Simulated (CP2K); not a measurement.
# CH8ClSi3 (SMILES [CH2][SiH2][SiH2][SiH2]Cl) at PM3

What is the energy difference between two shapes of CH8ClSi3 at PM3? 

The calculation is run with CP2K 2026.2.

1 further run of the same task is left out (it didn't finish).

**1. The structure to begin with**

CH8ClSi3: 13 atoms, total charge 0, spin state doublet. SMILES: `[CH2][SiH2][SiH2][SiH2]Cl`. The shape is that of a GFN2-xTB optimisation. This is one conformer, not always the lowest.

Bond lengths: C1–Si2 1.818 Å, Si2–Si3 2.366 Å, Si3–Si4 2.317 Å, Si4–Cl5 2.033 Å, C1–H6 1.076 Å, C1–H7 1.077 Å, Si2–H8 1.471 Å, Si2–H9 1.468 Å, Si3–H10 1.472 Å, Si3–H11 1.473 Å, Si4–H12 1.464 Å, Si4–H13 1.465 Å. Some angles: C1–Si2–Si3 110.7°, Si2–Si3–Si4 114.1°, Si3–Si4–Cl5 108.5°, C1–Si2–H8 111.5°, C1–Si2–H9 111.3°, Si3–Si2–H8 106.5°, Si3–Si2–H9 108.2°, Si2–C1–H6 122.6°, Si2–C1–H7 122.2°, Si2–Si3–H10 109.8°.

**2. Energy and gradient at PM3**

File calc.inp:

```
&global
 project_name calc
 run_type ENERGY_FORCE
 print_level MEDIUM
&end global
&force_eval
 method Quickstep
 &dft
  multiplicity 2
  uks T
  &qs
   method PM3
   eps_default 1.0E-10
   &se
    &coulomb
     cutoff [angstrom] 50
     rc_range [angstrom] 0
    &end coulomb
    &exchange
     cutoff [angstrom] 50
     rc_range [angstrom] 0
    &end exchange
   &end se
  &end qs
  &poisson
   periodic NONE
   poisson_solver ANALYTIC
  &end poisson
  &scf
   scf_guess ATOMIC
   eps_scf 1.0E-06
   max_scf 30
   &ot
    minimizer DIIS
    preconditioner FULL_SINGLE_INVERSE
   &end ot
   &outer_scf
    eps_scf 1.0E-06
    max_scf 5
   &end outer_scf
  &end scf
  &print
   &moments
    periodic F
    reference COM
    max_moment 1
   &end moments
   &mo_cubes
    nlumo 3
    nhomo -1
    write_cube F
   &end mo_cubes
   &hirshfeld OFF
   &end hirshfeld
  &end print
 &end dft
 &subsys
  &cell
   abc 17 16.5 17.1
   periodic NONE
  &end cell
  &coord
   SCALED T
   C    0.40005824   0.59518121   0.59338947
   Si   0.40818882   0.48646970   0.57801462
   Si   0.53581588   0.45182788   0.53417661
   Si   0.56681765   0.50209455   0.41149825
   Cl   0.55431765   0.62463333   0.41336082
   H    0.41601588   0.62380788   0.64767368
   H    0.38981882   0.63680485   0.54596784
   H    0.35320118   0.45822242   0.51746550
   H    0.39238118   0.44153394   0.65041345
   H    0.59459235   0.47823515   0.59204912
   H    0.54614294   0.36319515   0.53214561
   H    0.64679882   0.48811576   0.38269474
   H    0.51401176   0.47366970   0.34958655
  &end coord
 &end subsys
 &print
  &forces ON
  &end forces
 &end print
&end force_eval
```

Launch:

```sh
$ OMP_NUM_THREADS=1 cp2k.psmp -i calc.inp > calc.out 2>&1
```

The program printed (excerpt; [...] marks lines left out):

```text
CP2K| version string:                                       CP2K version 2026.2
[...]
 GLOBAL| Method name                                                        CP2K
[...]
 GLOBAL| Run type                                                   ENERGY_FORCE
[...]
                             - Atoms:                                         13
[...]
                             - Spherical basis functions:                     28
[...]
 Number of electrons:                                                         16
[...]
     1 OT DIIS     0.80E-01    0.0     0.14413987       -23.7845107937 -2.38E+01
[...]
     7 OT DIIS     0.80E-01    0.0     0.00000080       -28.4870615281 -1.43E-09
  *** SCF run converged in     7 steps ***
  Core-core repulsion energy [eV]:                           1673.98810310254521
  Core Hamiltonian energy [eV]:                             -1115.53699312594563
  Two-electron integral energy [eV]:                        -2667.24695232429212
  Electronic energy [eV]:                                   -2449.16046928809192
  Total energy [eV]:                                         -775.17236618554648
  Atomic reference energy [eV]:                               775.21924716754393
  Heat of formation [kcal/mol]:                                 1.08110121341275
[...]
 SE_DIPOLE| Moment [Debye]         -0.07098085       1.94781507      -0.31951277
 SE_DIPOLE| Derivative [a.u.]       0.00000000       0.00000000       0.00000000
 *** WARNING in qs_scf_post_se.F:140 :: Printing of MO cube files not ***
 *** implemented for Semi-Empirical method.                           ***
 ENERGY| Total FORCE_EVAL ( QS ) energy [hartree]            -28.487061528389248
 FORCES| Atomic forces [hartree/bohr]
 FORCES|   Atom     x               y               z               |f|
 FORCES|      1  6.69206867E-03 -1.80772995E-02 -4.20858138E-03   1.97302990E-02
 FORCES|      2 -5.96846663E-03  2.04480418E-02  2.04555325E-03   2.13992826E-02
 FORCES|      3  5.28849107E-03 -9.68908374E-03  1.14384034E-02   1.58960232E-02
 FORCES|      4  1.14171382E-03  3.63562737E-03 -1.19403152E-02   1.25336517E-02
 FORCES|      5 -1.40151260E-03  1.44319348E-02  2.81600113E-04   1.45025611E-02
 FORCES|      6 -1.24019145E-03  1.12898473E-03  3.10326589E-03   3.52745524E-03
 FORCES|      7 -2.43135629E-03  1.84908301E-03 -1.67971906E-03   3.48598014E-03
 FORCES|      8 -3.81055777E-03 -1.15882335E-03 -4.30394591E-03   5.86405768E-03
 FORCES|      9  3.19421262E-04 -3.20286754E-03  5.50581879E-03   6.37765090E-03
 FORCES|     10  2.54874421E-03  4.41424559E-03  2.17990658E-03   5.54379418E-03
 FORCES|     11 -2.77061662E-03 -4.47200584E-03 -1.43221036E-03   5.45219031E-03
 FORCES|     12  7.17572780E-03 -4.41695802E-03  1.77564614E-03   8.61124305E-03
 FORCES|     13 -5.54346547E-03 -4.89087928E-03 -2.76542221E-03   7.89292529E-03
[...]
```

It took 1.6 s on 1 thread of Intel Xeon 6975P-C (Granite Rapids), shared host; peak memory 0.18 GiB.

**3. The distorted shape**

File job.inp:

```
&GLOBAL
   PROJECT_NAME job
   RUN_TYPE ENERGY_FORCE
   PRINT_LEVEL MEDIUM
&END
&FORCE_EVAL
   METHOD QS
   &DFT
      MULTIPLICITY 2
      SPIN_POLARIZED T
      &QS
         METHOD PM3
         EPS_DEFAULT 1.0E-10
         &SE
            &COULOMB
               CUTOFF [angstrom] 50
               RC_RANGE [angstrom] 0
            &END
            &EXCHANGE
               CUTOFF [angstrom] 50
               RC_RANGE [angstrom] 0
            &END
         &END
      &END
      &POISSON
         PERIODIC NONE
         POISSON_SOLVER ANALYTIC
      &END
      &SCF
         SCF_GUESS ATOMIC
         EPS_SCF 1.0E-06
         MAX_SCF 30
         &OT
            MINIMIZER DIIS
            PRECONDITIONER FULL_SINGLE_INVERSE
         &END
         &OUTER_SCF
            EPS_SCF 1.0E-06
            MAX_SCF 5
         &END
      &END
      &PRINT
         &MOMENTS
            PERIODIC F
            REFERENCE COM
            MAX_MOMENT 1
         &END
         &MO_CUBES
            NLUMO 3
            NHOMO -1
            WRITE_CUBE F
         &END
         &HIRSHFELD OFF
         &END
      &END
   &END
   &SUBSYS
      &CELL
         ABC 17 16.5 17.1
         PERIODIC NONE
      &END
      &COORD
         SCALED T
         C    0.39991526   0.59586548   0.59612561
         Si   0.40868444   0.48569427   0.57858386
         Si   0.53534868   0.45286373   0.53505959
         Si   0.56730685   0.50203767   0.41304140
         Cl   0.55383091   0.62362821   0.41362971
         H    0.41721050   0.62340379   0.64798386
         H    0.39240779   0.63781736   0.54774778
         H    0.35305126   0.45928724   0.51821754
         H    0.39439903   0.44328724   0.65052596
         H    0.59639909   0.47909045   0.59102292
         H    0.54736732   0.36218264   0.53590421
         H    0.64694874   0.48793482   0.38620889
         H    0.51617550   0.47456815   0.34947404
      &END
   &END
   &PRINT
      &FORCES ON
      &END
   &END
&END
```

Launch:

```sh
$ OMP_NUM_THREADS=1 cp2k.psmp job.inp > job.out
```

The program printed (excerpt; [...] marks lines left out):

```text
CP2K| version string:                                       CP2K version 2026.2
[...]
 GLOBAL| Method name                                                        CP2K
[...]
 GLOBAL| Run type                                                   ENERGY_FORCE
[...]
                             - Atoms:                                         13
[...]
                             - Spherical basis functions:                     28
[...]
 Number of electrons:                                                         16
[...]
     1 OT DIIS     0.80E-01    0.0     0.14442036       -23.7799264386 -2.38E+01
[...]
     7 OT DIIS     0.80E-01    0.0     0.00000089       -28.4816154246 -2.19E-09
  *** SCF run converged in     7 steps ***
  Core-core repulsion energy [eV]:                           1676.78999986573490
  Core Hamiltonian energy [eV]:                             -1115.42775500998459
  Two-electron integral energy [eV]:                        -2672.77283006041444
  Electronic energy [eV]:                                   -2451.81417004019204
  Total energy [eV]:                                         -775.02417017445691
  Atomic reference energy [eV]:                               775.21924716754393
  Heat of formation [kcal/mol]:                                 4.49858268640625
[...]
 SE_DIPOLE| Moment [Debye]         -0.13596824       1.97542843      -0.30290708
 SE_DIPOLE| Derivative [a.u.]       0.00000000       0.00000000       0.00000000
 *** WARNING in qs_scf_post_se.F:140 :: Printing of MO cube files not ***
 *** implemented for Semi-Empirical method.                           ***
 ENERGY| Total FORCE_EVAL ( QS ) energy [hartree]            -28.481615424978159
[...]
```

Run time: 1.6 s. Hardware: 1 thread of Intel Xeon 6975P-C (Granite Rapids), shared host; peak memory 0.18 GiB.

**4. Summary of results**

At PM3:

| quantity | value |
| --- | --- |
| first shape: total energy | -28.48706 Eh |
| first shape: dipole moment | 1.98 D |
| first shape: heat of formation at this unrelaxed shape | 1.1 kcal/mol |
| first shape: largest force on an atom | 1.100 eV/Å |
| distorted shape: total energy | -28.48162 Eh |
| distorted shape: dipole moment | 2.00 D |
| distorted shape: heat of formation at this unrelaxed shape | 4.5 kcal/mol |
| distorted shape: largest force on an atom | 2.398 eV/Å |
| energy change with the atoms displaced | 0.148 eV |

What this shows: With the atoms displaced the energy rises by 0.15 eV (3.4 kcal/mol). The first shape isn't relaxed at this level, so the change isn't measured from a minimum. The largest force (first shape) is 1.10 eV/Å: the shape isn't a stationary point for this species at this level.
